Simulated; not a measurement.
**RaTe (zincblende): a single-point run**

Wanted: a converged single-point run for RaTe (zincblende), and a check of what comes out. The structure is shown as the input types it.

Computed with an electronic-structure code (DFT PBE, scalar-relativistic, plane waves, PAW, unless a step's input says otherwise).

2 further runs of the same task are left out: 2 that didn't finish.

## Step 1: Starting point

It takes space group F-43m (No. 216, cubic). Conventional cell: a = 8.040 Å, b = 8.040 Å, c = 8.040 Å, α = 90.00°, β = 90.00°, γ = 90.00°. Ra (site symmetry -43m) is surrounded by 4 Te at 3.48 Å. Te (site symmetry -43m) has 4 Ra at 3.48 Å as nearest neighbours.

As a file:

```
Ra Te
1.0
     0.00000    4.02023    4.02023
     4.02023    0.00000    4.02023
     4.02023    4.02023    0.00000
Ra Te
1 1
Direct
  0.00000 0.00000 0.00000
  0.25000 0.25000 0.25000
```

## Step 2: The calculation

Contents of input.yaml:

```yaml
crystal:
  lattice:
    - [0.0, 4.0202261983, 4.0202261983]
    - [4.0202261983, 0.0, 4.0202261983]
    - [4.0202261983, 4.0202261983, 0.0]
  atoms:
    - { symbol: Ra, position: [0.0, 0.0, 0.0] }
    - { symbol: Te, position: [0.25, 0.25, 0.25] }
basis:
  ecutwfc: "20 eV"
  ecutrho_ratio: 5
kpoints:
  mp_grid: { grid: [6, 6, 6] }
hamiltonian:
  xc: pbe
scf:
  occupations: { method: gaussian, width: 0.05 }
  max_iter: 50
output:
  forces: true
  stress: true
```

The run is started by

```sh
$ dft run input.yaml --threads 2 --pin off --max-ram 3072MiB --backend cpu --events-out ev --progress --plain --runs-dir out
```

**Question.** How will this run end, and is anything wrong with its input?

This run ends as converged, with warnings (cutoff below recommended). It gives a pressure of -1017 GPa, which is large.

Look at the input: basis.ecutwfc is 20 eV. The basis cutoff is far too low: the plane waves can't represent the orbitals near the cores. The potentials' recommended cutoff is 540 eV.

Run again and compare: set basis.ecutwfc to 600.

Run times: of two timed runs behind this (inputs of 2 atoms), the shorter took 0.35 s of wall time and the longer 4.6 s, on 2 threads of Arm Neoverse V1. Among them: PBE single point, 4.6 s. The hosts were shared, and the program was a development build.
